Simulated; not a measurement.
**HgMo: a trial structure relaxed**

Aim: relax HgMo from this start, caesium chloride type (Pm-3m, No. 221), and see where it ends.

Method: DFT PBE, scalar-relativistic, plane waves, PAW.

## Step 1: The starting structure

It takes space group Pm-3m (No. 221, cubic). Conventional cell: a = 3.444 Å, b = 3.444 Å, c = 3.444 Å, α = 90.00°, β = 90.00°, γ = 90.00°. Hg (site symmetry m-3m) is surrounded by 8 Mo at 2.98 Å. Around Mo (site symmetry m-3m) lie 8 Hg at 2.98 Å.

Coordinates:

```xyz
2
Lattice="3.4445 0.0000 0.0000 0.0000 3.4445 0.0000 0.0000 0.0000 3.4445" Properties=species:S:1:pos:R:3 pbc="T T T"
Hg    0.0000    0.0000    0.0000
Mo    1.7222    1.7222    1.7222
```

This is candidate A: caesium chloride type (Pm-3m, No. 221).

## Step 2: A first look at the start (candidate A)

The input, input.yaml:

```yaml
crystal:
  lattice:
    - [3.4444608719, 0.0, 0.0]
    - [0.0, 3.4444608719, 0.0]
    - [0.0, 0.0, 3.4444608719]
  atoms:
    - { symbol: Hg, position: [0.0, 0.0, 0.0] }
    - { symbol: Mo, position: [0.5, 0.5, 0.5] }
basis:
  ecutwfc: 420
kpoints:
  mp_grid: { grid: [6, 6, 6] }
hamiltonian:
  xc: pbe
scf:
  occupations: { method: gaussian, width: 0.1 }
  lower_state_search: "off"
output:
  forces: true
  stress: true
  eigenvalues: true
```

Launch:

```console
dft run input.yaml --threads 1 --pin off --max-ram 2560MiB --backend cpu --events-out ev --progress --plain --runs-dir out
```

The log of the run (excerpt; [...] marks lines left out):

```text
[...]
SCF converged after 6 iterations
Free energy (F): -18767.510813 eV
[...]
E sigma→0 (E₀):  -18767.505747 eV
Entropy (-TS):   -0.010132 eV (-5.066 meV/atom)
Fermi energy:    16.333785 eV
[...]
--- Forces (eV/Å), atoms counted from 1 ---
  atom   1  Hg    -0.00000000    -0.00000000    -0.00000000
  atom   2  Mo     0.00000000    -0.00000000    -0.00000000
[...]
--- Stress (GPa, compression-positive) ---
      -15.534373      -0.000000       0.000000
        0.000000     -15.534373       0.000000
        0.000000       0.000000     -15.534373
  P = ⅓ Tr σ = -15.5344 GPa (-155.344 kbar)
--- Band table (eV; the first three rows and the last of 20) ---
  k-point 0: bands = ["-98.5985", "-47.0083", "-47.0083", "-47.0083", "-44.6404", "-18.6321", "-18.6321", "-18.6321", "8.0053", "8.7842", "8.7842", "9.7095", "9.7095", "9.7095", "15.3663", "15.3663", "17.5136", "17.5136", "17.5136", "21.9704", "21.9704"]
[...]
```

Wall time 0.59 s (1 thread of Intel Xeon 6975P-C (Granite Rapids), shared host); peak memory 0.34 GiB.

The probe gives pressure -15.5 GPa, largest force 0.00 eV/Å, gap on this mesh none (metal). With stress or forces this large, a rough relaxation on a coarse mesh goes ahead of the careful one.

## Step 3: Rough relaxation on the coarse mesh (candidate A)

Edit input.yaml of step 2 so:

```diff
@@ -21 +21,6 @@
   eigenvalues: true
+relax:
+  adjacent_minimum: "off"
+  f_tol: 0.04
+  max_steps: 70
+  cell: { stress_tol: 0.4 }
```

Launch:

```console
dft run input.yaml --threads 1 --pin off --max-ram 2560MiB --backend cpu --events-out ev --progress --plain --runs-dir out
```

The log of the run:

```text
Warning: RAYON_NUM_THREADS=1 ignored (pool sized by the plan → 1); use --threads N
Engine: dft, x86_64-unknown-linux-gnu
Pseudopotentials: kind: paw
Pseudopotential: Hg, paw, valence charge 20, recommended cutoff 420 eV (normal), Hg.paw
Pseudopotential: Mo, paw, valence charge 14, recommended cutoff 420 eV (normal), Mo.paw
Functional definition: PBE
  parameter kappa = 0.804
  parameter beta = 0.06672455060314922
  exchange = pbe_x(kappa = kappa, mu = beta*pi^2/3)
  correlation = pbe_c(beta = beta)
Crystal: 2 atoms, lattice volume = 40.866 Å³
Basis set: ecut = 420 eV, 799 PW (Γ), exchange–correlation on 48×48×48 points (8 copies of the dense FFT grid, shifted against one another)
Bands: 21, of which v1, the nominal top of the filled ones, is band 17 counted from 1 (16 counted from 0)
Symmetry: 48 space group operations
Space group: Pm-3m (ITA 221), of the structure as read, at distance tolerance 3.4e-5 Å
k-points: 20 of 216
Non-local potential: Hg, projectors of the file, l = 0: 3, l = 1: 2, l = 2: 2, l = 3: 1
Non-local potential: Mo, projectors of the file, l = 0: 3, l = 1: 2, l = 2: 2, l = 3: 1
PAW form: soft (Blöchl's): semilocal exchange-correlation on the pseudo side does not see the compensation charge
PAW one-centre angular grid: Hg, 590 points (default); XC on 64 Gauss nodes
PAW one-centre angular grid: Mo, 590 points (default); XC on 64 Gauss nodes
Initial density: superposition of atomic densities (neutral atoms: chi_scale 0, normalization atom), corrected by the library's trained network
Initial wavefunctions: pseudopotential atomic-orbital guess
Functional: x = pbe(κ = 0.804, μ = 0.2195149727645171), c = pbe(β = 0.06672455060314922)
SCF iter   1: F=—  HF=-18767.509013 eV  |F-HF|=—  |Δ(HF+E_count)|=         —  Δρ=5.79e-3  dr2=4.24e-3  ethr=1.77e-3  ⟨swp⟩=5.1  Hψ=1615  notcnv=0
preconditioner: auto → Resta (q_TF=auto, 2.646 Å⁻¹)  ε∞=12.2  [insulator: Δε(μ)=0.160 eV  Ē_g=7.372 eV  σ=0.100 eV  W_gap=0.55  n_scr=18 (ndim 8)  ℏωp=24.6 eV  f_vac=0.000  D(μ)=2.02/eV (n_scr^D=18)  ε∞_Penn≈12.2]
SCF iter   2: F=—  HF=-18767.510751 eV  |F-HF|=—  |Δ(HF+E_count)|=   1.74e-3  Δρ=3.30e-3  dr2=1.50e-3  ethr=1.25e-5  ⟨swp⟩=2.2  Hψ=720  notcnv=0
SCF iter   3: F=—  HF=-18767.510803 eV  |F-HF|=—  |Δ(HF+E_count)|=   5.23e-5  Δρ=2.92e-4  dr2=2.46e-5  ethr=4.42e-6  ⟨swp⟩=1.0  Hψ=415  notcnv=0
SCF iter   4: F=—  HF=-18767.510813 eV  |F-HF|=—  |Δ(HF+E_count)|=   9.71e-6  Δρ=9.41e-5  dr2=3.34e-6  ethr=7.24e-8  ⟨swp⟩=2.6  Hψ=642  notcnv=0
SCF iter   5: F=—  HF=-18767.510813 eV  |F-HF|=—  |Δ(HF+E_count)|=   1.60e-7  Δρ=2.44e-5  dr2=1.99e-7  ethr=9.82e-9  ⟨swp⟩=2.0  Hψ=547  notcnv=0
SCF iter   6: F=-18767.510813 eV  HF=-18767.510813 eV  |F-HF|=2.28e-9  |Δ(HF+E_count)|=   7.78e-9  Δρ=6.50e-6  dr2=8.29e-9  ethr=2.94e-10  ⟨swp⟩=4.8  Hψ=1400  notcnv=0
SCF 1 converged in 6 iterations: F = -18767.510813 eV  dr2 = 8.29e-9
relax step   1: F+E_penalty+E_count = -18767.51081317 eV  Δ(F+E_penalty+E_count) = +0.000e0 eV  max|allowed force component| = 5.193e-30 eV/Å  Δτ_max = 0.0000 Å  P = -15.534 GPa  Ω = 40.866 Å³  (6 SCF iters, dr2 threshold 1.00e-7 eV, accepted)
Crystal: 2 atoms, lattice volume = 35.176 Å³
Basis set: ecut = 420 eV, 691 PW (Γ), exchange–correlation on 48×48×48 points (8 copies of the dense FFT grid, shifted against one another)
Initial density: handed on by an earlier stage of this run
Initial wavefunctions: those handed on with the density
iter 1 solved again at ethr=1.86e-4 eV; its pass at ethr=3.10e-3 eV (dr2=6.33e-2 eV) is discarded
SCF iter   1: F=—  HF=-18767.813290 eV  |F-HF|=—  |Δ(HF+E_count)|=         —  Δρ=1.20e-2  dr2=6.39e-2  ethr=1.86e-4  ⟨swp⟩=1.0  Hψ=2193  notcnv=0
preconditioner: auto → Kerker (q_TF=auto, 2.713 Å⁻¹)  [metal: Δε(μ)=0.040 eV  Ē_g=8.252 eV  σ=0.100 eV  W_gap=0.22  n_scr=18 (ndim 8)  ℏωp=26.6 eV  f_vac=0.000  D(μ)=1.63/eV (n_scr^D=18)]
SCF iter   2: F=—  HF=-18767.798600 eV  |F-HF|=—  |Δ(HF+E_count)|=   1.47e-2  Δρ=5.58e-3  dr2=1.26e-2  ethr=1.86e-4  ⟨swp⟩=2.2  Hψ=505  notcnv=0
SCF iter   3: F=—  HF=-18767.795709 eV  |F-HF|=—  |Δ(HF+E_count)|=   2.89e-3  Δρ=1.93e-3  dr2=8.96e-4  ethr=3.71e-5  ⟨swp⟩=2.0  Hψ=534  notcnv=0
SCF iter   4: F=—  HF=-18767.795692 eV  |F-HF|=—  |Δ(HF+E_count)|=   1.70e-5  Δρ=2.63e-4  dr2=1.67e-5  ethr=2.63e-6  ⟨swp⟩=2.0  Hψ=851  notcnv=0
SCF iter   5: F=—  HF=-18767.795697 eV  |F-HF|=—  |Δ(HF+E_count)|=   5.00e-6  Δρ=6.49e-5  dr2=1.48e-6  ethr=4.91e-8  ⟨swp⟩=2.2  Hψ=680  notcnv=0
SCF iter   6: F=-18767.795697 eV  HF=-18767.795697 eV  |F-HF|=4.83e-9  |Δ(HF+E_count)|=   3.07e-8  Δρ=1.39e-5  dr2=4.40e-8  ethr=5.88e-10  ⟨swp⟩=5.7  Hψ=1842  notcnv=0
SCF 2 converged in 6 iterations: F = -18767.795697 eV  dr2 = 4.40e-8
relax step   2: F+E_penalty+E_count = -18767.79569707 eV  Δ(F+E_penalty+E_count) = -2.849e-1 eV  max|allowed force component| = 2.712e-30 eV/Å  Δτ_max = 0.0000 Å  P = +2.631 GPa  Ω = 35.176 Å³  energy of the carried Pulay correction = +1.622e-3 eV  (6 SCF iters, dr2 threshold 2.00e-7 eV, accepted)
Crystal: 2 atoms, lattice volume = 35.900 Å³
Basis set: ecut = 420 eV, 739 PW (Γ), exchange–correlation on 48×48×48 points (8 copies of the dense FFT grid, shifted against one another)
iter 1 solved again at ethr=3.75e-6 eV; its pass at ethr=3.10e-3 eV (dr2=1.28e-3 eV) is discarded
SCF iter   1: F=—  HF=-18767.799810 eV  |F-HF|=—  |Δ(HF+E_count)|=         —  Δρ=1.73e-3  dr2=1.43e-3  ethr=3.75e-6  ⟨swp⟩=2.0  Hψ=2323  notcnv=0
preconditioner: auto → Resta (q_TF=auto, 2.704 Å⁻¹)  ε∞=11.2  [insulator: Δε(μ)=0.213 eV  Ē_g=8.252 eV  σ=0.100 eV  W_gap=0.59  n_scr=18 (ndim 8)  ℏωp=26.3 eV  f_vac=0.000  D(μ)=1.76/eV (n_scr^D=18)  ε∞_Penn≈11.2]
SCF iter   2: F=—  HF=-18767.799468 eV  |F-HF|=—  |Δ(HF+E_count)|=   3.42e-4  Δρ=7.15e-4  dr2=1.86e-4  ethr=3.75e-6  ⟨swp⟩=2.0  Hψ=553  notcnv=0
SCF iter   3: F=—  HF=-18767.799437 eV  |F-HF|=—  |Δ(HF+E_count)|=   3.11e-5  Δρ=2.96e-4  dr2=2.09e-5  ethr=5.47e-7  ⟨swp⟩=2.0  Hψ=517  notcnv=0
SCF iter   4: F=—  HF=-18767.799437 eV  |F-HF|=—  |Δ(HF+E_count)|=   1.18e-7  Δρ=4.61e-5  dr2=6.12e-7  ethr=6.15e-8  ⟨swp⟩=2.9  Hψ=757  notcnv=0
SCF iter   5: F=-18767.799437 eV  HF=-18767.799437 eV  |F-HF|=1.88e-9  |Δ(HF+E_count)|=   3.37e-8  Δρ=1.01e-5  dr2=3.03e-8  ethr=5.88e-10  ⟨swp⟩=5.0  Hψ=1700  notcnv=0
SCF 3 converged in 5 iterations: F = -18767.799437 eV  dr2 = 3.03e-8
relax step   3: F+E_penalty+E_count = -18767.79943719 eV  Δ(F+E_penalty+E_count) = -3.740e-3 eV  max|allowed force component| = 4.470e-30 eV/Å  Δτ_max = 0.0000 Å  P = -0.807 GPa  Ω = 35.900 Å³  energy of the carried Pulay correction = +1.402e-3 eV  (5 SCF iters, dr2 threshold 2.00e-7 eV, accepted)
Crystal: 2 atoms, lattice volume = 35.727 Å³
iter 1 solved again at ethr=1.30e-7 eV; its pass at ethr=3.10e-3 eV (dr2=4.42e-5 eV) is discarded
SCF iter   1: F=—  HF=-18767.799960 eV  |F-HF|=—  |Δ(HF+E_count)|=         —  Δρ=4.03e-4  dr2=7.61e-5  ethr=1.30e-7  ⟨swp⟩=2.0  Hψ=2060  notcnv=0
preconditioner: auto → Resta (q_TF=auto, 2.706 Å⁻¹)  ε∞=11.2  [insulator: Δε(μ)=0.211 eV  Ē_g=8.262 eV  σ=0.100 eV  W_gap=0.56  n_scr=18 (ndim 8)  ℏωp=26.4 eV  f_vac=0.000  D(μ)=1.74/eV (n_scr^D=18)  ε∞_Penn≈11.2]
SCF iter   2: F=—  HF=-18767.799942 eV  |F-HF|=—  |Δ(HF+E_count)|=   1.82e-5  Δρ=1.67e-4  dr2=9.89e-6  ethr=1.30e-7  ⟨swp⟩=2.0  Hψ=570  notcnv=0
SCF iter   3: F=—  HF=-18767.799939 eV  |F-HF|=—  |Δ(HF+E_count)|=   2.05e-6  Δρ=6.79e-5  dr2=1.07e-6  ethr=2.91e-8  ⟨swp⟩=2.0  Hψ=521  notcnv=0
SCF iter   4: F=-18767.799939 eV  HF=-18767.799939 eV  |F-HF|=1.43e-8  |Δ(HF+E_count)|=   1.25e-9  Δρ=1.14e-5  dr2=3.77e-8  ethr=5.88e-10  ⟨swp⟩=4.4  Hψ=1478  notcnv=0
SCF 4 converged in 4 iterations: F = -18767.799939 eV  dr2 = 3.77e-8
relax step   4: F+E_penalty+E_count = -18767.79993944 eV  Δ(F+E_penalty+E_count) = -5.023e-4 eV  max|allowed force component| = 2.235e-29 eV/Å  Δτ_max = 0.0000 Å  P = -0.025 GPa  Ω = 35.727 Å³  energy of the carried Pulay correction = +1.454e-3 eV  (4 SCF iters, dr2 threshold 2.00e-7 eV, accepted)
Initial wavefunctions: pseudopotential atomic-orbital guess (no wavefunctions were taken with the density)
iter 1 solved again at ethr=2.33e-8 eV; its pass at ethr=3.10e-3 eV (dr2=7.92e-6 eV) is discarded
SCF iter   1: F=—  HF=-18767.798422 eV  |F-HF|=—  |Δ(HF+E_count)|=         —  Δρ=3.30e-4  dr2=6.39e-6  ethr=2.33e-8  ⟨swp⟩=3.0  Hψ=2758  notcnv=0
preconditioner: auto → Resta (q_TF=auto, 2.706 Å⁻¹)  ε∞=11.2  [insulator: Δε(μ)=0.211 eV  Ē_g=8.267 eV  σ=0.100 eV  W_gap=0.56  n_scr=18 (ndim 8)  ℏωp=26.4 eV  f_vac=0.000  D(μ)=1.74/eV (n_scr^D=18)  ε∞_Penn≈11.2]
SCF iter   2: F=—  HF=-18767.798414 eV  |F-HF|=—  |Δ(HF+E_count)|=   8.25e-6  Δρ=1.70e-4  dr2=1.57e-6  ethr=1.88e-8  ⟨swp⟩=2.0  Hψ=706  notcnv=0
SCF iter   3: F=—  HF=-18767.798426 eV  |F-HF|=—  |Δ(HF+E_count)|=   1.28e-5  Δρ=2.24e-5  dr2=3.06e-8  ethr=4.62e-9  ⟨swp⟩=2.6  Hψ=781  notcnv=0
SCF iter   4: F=-18767.798426 eV  HF=-18767.798426 eV  |F-HF|=2.44e-10  |Δ(HF+E_count)|=   2.80e-8  Δρ=1.80e-6  dr2=5.19e-10  ethr=3.76e-12  ⟨swp⟩=3.0  Hψ=1698  notcnv=0
SCF 5 converged in 4 iterations: F = -18767.798426 eV  dr2 = 5.19e-10
relax step   5: F+E_penalty+E_count = -18767.79842638 eV  Δ(F+E_penalty+E_count) = +1.513e-3 eV  max|allowed force component| = 1.341e-29 eV/Å  Δτ_max = 0.0000 Å  P = -0.027 GPa  Ω = 35.727 Å³  stress off target by 2.69e-2 GPa  SCF on the basis re-selected at this cell (its energy is not comparable with the rows above)  (4 SCF iters)
basis re-selected at this cell: Δ(F+E_penalty+E_count) = +1.513e-3 eV, ΔP = -0.002 GPa vs the last step (what re-selecting the basis moved, of the pressure what is left beyond the Pulay correction that the steps carried, after the strain that the cell walked since its last selection, with what the two solves' SCF thresholds leave and, on support functions, any second-order correction that the steps lacked; it is no measure of the basis error at this ecutwfc). This SCF's stress stands 2.69e-2 GPa from its target on what of the cell is left free (relax.cell.stress_tol is 4.00e-1 GPa) and its largest allowed force component is 1.34e-29 eV/Å (relax.f_tol is 4.00e-2 eV/Å): within both
SCF converged after 4 iterations
Free energy (F): -18767.798426 eV
Harris-Foulkes:  -18767.798426 eV  (|F-HF|=2.44e-10)
Internal energy: -18767.789727 eV  (E = F + TS)
E sigma→0 (E₀):  -18767.794077 eV
Entropy (-TS):   -0.008700 eV (-4.350 meV/atom)
Fermi energy:    19.314692 eV
--- Per-component energies (eV) ---
  E_band       = -380.019836
  E_kinetic    = 1043.836259
  E_local      = -3033.610317  (includes V_loc(G=0)·N_el)
  E_nonlocal   = 213.080731
  E_hartree    = 1235.045662
  E_xc         = -404.330654
  E_vxc        = -492.016369  (∫ρ·V_xc dr)
  E_paw        = -13143.471156  (= ΣΔE_a)
  E_vpaw       = -581.401885  (= ΣTr[D̂ρ^β])
  E_aug_tail   = 0.000967  (compensation charges beyond the density's cutoff)
  E_ewald      = -4678.341218
  E_smearing   = -0.008700  (= −TS)
  E_closure    = 0.000000  (closes the sum)
  Σ components = -18767.798426   (vs F -18767.798426, Δ=0.00e0)
--- Forces (eV/Å), atoms counted from 1 ---
  atom   1  Hg     0.00000000     0.00000000    -0.00000000
  atom   2  Mo    -0.00000000    -0.00000000     0.00000000
  max |Σ_I F_I| component: 2.37e-29 eV/Å
--- Stress (GPa, compression-positive) ---
       -0.026894       0.000000      -0.000000
        0.000000      -0.026894      -0.000000
       -0.000000      -0.000000      -0.026894
  P = ⅓ Tr σ = -0.0269 GPa (-0.269 kbar)
--- Band table (eV; the first three rows and the last of 20) ---
  k-point 0: bands = ["-95.9599", "-44.3723", "-44.3723", "-44.3723", "-41.5155", "-15.5124", "-15.5124", "-15.5124", "10.0766", "11.0400", "11.0400", "12.3143", "12.3143", "12.3143", "18.2581", "18.2581", "20.8331", "20.8331", "20.8331", "25.4210", "25.4210"]
  k-point 1: bands = ["-95.9598", "-44.3763", "-44.3720", "-44.3720", "-41.5119", "-15.5557", "-15.5098", "-15.5098", "10.5419", "11.1377", "11.3092", "12.2591", "12.2591", "12.3620", "18.0628", "18.2964", "20.0622", "20.0622", "20.7080", "23.5103", "26.8147"]
  k-point 2: bands = ["-95.9597", "-44.3844", "-44.3714", "-44.3714", "-41.5047", "-15.6414", "-15.5047", "-15.5047", "11.3080", "11.3486", "12.1535", "12.1535", "12.4606", "12.4922", "17.3085", "17.6587", "19.0373", "19.0373", "20.4579", "21.9340", "29.6947"]
  k-point 19: bands = ["-95.9591", "-44.3839", "-44.3839", "-44.3839", "-41.4823", "-15.6459", "-15.6459", "-15.6459", "11.5712", "11.5712", "11.5712", "13.1125", "13.1125", "16.1550", "16.1550", "16.1550", "19.6645", "21.5474", "21.5474", "26.3491", "26.3491"]
--- Relaxed structure (4 steps of the walk, 4 accepted, 1 SCFs on fresh bases) ---
  F+E_penalty+E_count = -18767.79842638 eV   max|allowed force component| = 1.341e-29 eV/Å   (the final SCF, on the basis selected at the relaxed cell)
  cell:  # Å, volume = 35.7273 Å³
    - [3.2935685315411924, -6.580260643323055e-34, 1.7975346147614202e-33]
    - [-5.296307347064897e-34, 3.2935685315411924, 8.024708101613482e-36]
    - [1.4765462906968809e-33, 8.024708101613482e-36, 3.2935685315411924]
  atoms:
    - { symbol: Hg, position: [2.4462299965238105e-35, 2.3297428538322827e-36, 3.4946142807484895e-36] }
    - { symbol: Mo, position: [0.49999999999999994, 0.49999999999999994, 0.49999999999999994] }
```

Run time: 3 s. Hardware: 1 thread of Intel Xeon 6975P-C (Granite Rapids), shared host; peak memory 0.36 GiB.

Relaxation path:

| step | energy from step 1 (eV/cell) | largest force component (eV/Å) | pressure (GPa) | volume (Å³) |
| --- | --- | --- | --- | --- |
| 1 | 0.0000 | 0.0000 | -15.53 | 40.87 |
| 2 | -0.2849 | 0.0000 | 2.63 | 35.18 |
| 3 | -0.2886 | 0.0000 | -0.81 | 35.90 |
| 4 | -0.2891 | 0.0000 | -0.03 | 35.73 |
| 5 | -0.2876 | 0.0000 | -0.03 | 35.73 |

Step 1 is the start. Step 5 repeats the geometry before it on a plane-wave basis chosen anew for that cell, so its energy need not be comparable with the rows above.

|  | before | after | change |
| --- | --- | --- | --- |
| a (Å) | 3.444 | 3.294 | -4.4 % |
| b (Å) | 3.444 | 3.294 | -4.4 % |
| c (Å) | 3.444 | 3.294 | -4.4 % |
| volume (Å³/atom) | 20.43 | 17.86 | -12.6 % |
| shortest distance (Å) | 2.983 | 2.852 | -4.4 % |
| space group (0.01 Å) | Pm-3m | Pm-3m | same |

Forces and stress were held to the start's 48 operations: a distortion of lower symmetry was not tested.

## Step 4: Relaxing cell and atoms (candidate A)

The input, input.yaml:

```yaml
crystal:
  lattice:
    - [3.2935685315, 0.0, 0.0]
    - [0.0, 3.2935685315, 0.0]
    - [0.0, 0.0, 3.2935685315]
  atoms:
    - { symbol: Hg, position: [0.0, 0.0, 0.0] }
    - { symbol: Mo, position: [0.5, 0.5, 0.5] }
basis:
  ecutwfc: 420
kpoints:
  mp_grid: { grid: [16, 16, 16] }
hamiltonian:
  xc: pbe
scf:
  occupations: { method: gaussian, width: 0.1 }
output:
  forces: true
  stress: true
  eigenvalues: true
  write_density: true
  write_potential: true
  elf: true
  volumetric_format: npy
relax:
  adjacent_minimum: "off"
  f_tol: 0.01
  max_steps: 80
  cell: { stress_tol: 0.05 }
```

Launch:

```console
dft run input.yaml --threads 1 --pin off --max-ram 2560MiB --backend cpu --events-out ev --progress --plain --runs-dir out
```

The log of the run (excerpt; [...] marks lines left out):

```text
Warning: RAYON_NUM_THREADS=1 ignored (pool sized by the plan → 1); use --threads N
[...]
Pseudopotentials: kind: paw
Pseudopotential: Hg, paw, valence charge 20, recommended cutoff 420 eV (normal), Hg.paw
Pseudopotential: Mo, paw, valence charge 14, recommended cutoff 420 eV (normal), Mo.paw
Functional definition: PBE
[...]
Crystal: 2 atoms, lattice volume = 35.727 Å³
[...]
  F+E_penalty+E_count = -18767.78761771 eV   max|allowed force component| = 1.157e-29 eV/Å   (the final SCF, on the basis selected at the relaxed cell)
  cell:  # Å, volume = 35.7420 Å³
    - [3.2940217994507566, -6.419766481290786e-35, 0.0]
    - [-6.419766481290786e-35, 3.2940217994507566, -3.209883240645393e-35]
    - [0.0, -3.209883240645393e-35, 3.2940217994507566]
  atoms:
    - { symbol: Hg, position: [-4.708923631849128e-48, -1.9389685542908172e-48, -1.3849775387791554e-49] }
    - { symbol: Mo, position: [0.49999999999999994, 0.49999999999999994, 0.49999999999999994] }
```

Wall time 12 s (1 thread of Intel Xeon 6975P-C (Granite Rapids), shared host); peak memory 0.45 GiB.

The steps of the relaxation:

```csv
step,E - E(step 1) (eV/cell),largest force component (eV/Å),pressure (GPa),volume (Å³)
1,0.0000,0.0000,0.07,35.73
2,0.0000,0.0000,-0.16,35.78
3,0.0000,0.0000,0.00,35.74
4,0.0000,0.0000,0.00,35.74
```

Step 1 is the start. Step 4 repeats the geometry before it on a plane-wave basis chosen anew for that cell, so its energy need not be comparable with the rows above. Step 2 was tried and not accepted.

|  | before | after | change |
| --- | --- | --- | --- |
| a (Å) | 3.294 | 3.294 | 0.0 % |
| b (Å) | 3.294 | 3.294 | 0.0 % |
| c (Å) | 3.294 | 3.294 | 0.0 % |
| volume (Å³/atom) | 17.86 | 17.87 | 0.0 % |
| shortest distance (Å) | 2.852 | 2.853 | 0.0 % |
| space group (0.01 Å) | Pm-3m | Pm-3m | same |

The run keeps the 48 symmetry operations of the start, so it could not have lowered the symmetry.

Density in a lattice plane of the grid's cell (edges 3.29 and 3.29 Å, at 0.500 of the third edge), which holds Mo.

Ten even steps from ' ' (0.18 e/Å³) to '@' (6.50 e/Å³):
```
                                                
                                                
                                                
                                                
                  ....::::::....                
                ..::--======--::..              
              ..--==**######**==--..            
            ..::==**%%@@@@@@%%**==::..          
            ::--**%%@@@@@@@@@@%%**--::          
          ..::==**%%@@@@@@@@@@%%**==::..        
            ::--**%%@@@@@@@@@@%%**--::          
            ..::==**%%@@@@@@%%**==::..          
              ..--==**######**==--..            
                ..::--======--::..              
                  ....::::::....                
                                                
                                                
                                                
                                                
                                                
```
Columns run along the first of these edges and rows up along the second, over one cell in 24 and 20 even steps from the bottom left corner. Atoms in the plane (fractional): Mo at (0.50, 0.50).

ELF in the same plane.

Ten even steps from ' ' (0.17) to '@' (0.75):
```
        ......::::::::::::::::::::::......      
        ..................................      
........            ..........            ......
........          ..::------::..          ......
......          ::--++******++--::          ....
::::..        ::==**%%@@@@@@%%**==::        ..::
::::..    ..::++##%%@@@@@@@@@@%%##++::..    ..::
--::......::==##%%@@@@%%%%%%@@@@%%##==::......::
--::::....--**%%@@@@##++++++##@@@@%%**--....::::
--::::....==**@@@@@@##==--==##@@@@@@**==....::::
--::::....--**%%@@@@##++++++##@@@@%%**--....::::
--::......::==##%%@@@@%%%%%%@@@@%%##==::......::
::::..    ..::++##%%@@@@@@@@@@%%##++::..    ..::
::::..        ::==**%%@@@@@@%%**==::        ..::
......          ::--++******++--::          ....
........          ..::------::..          ......
........            ..........            ......
        ..................................      
        ......::::::::::::::::::::::......      
        ......::::--------------::::......      
```
Columns run along the first of these edges and rows up along the second, over one cell in 24 and 20 even steps from the bottom left corner. Atoms in the plane (fractional): Mo at (0.50, 0.50).

Both are smooth fields of the valence electrons: close to the nuclei they are not physical.

(Part 1 of 2 ends here.)
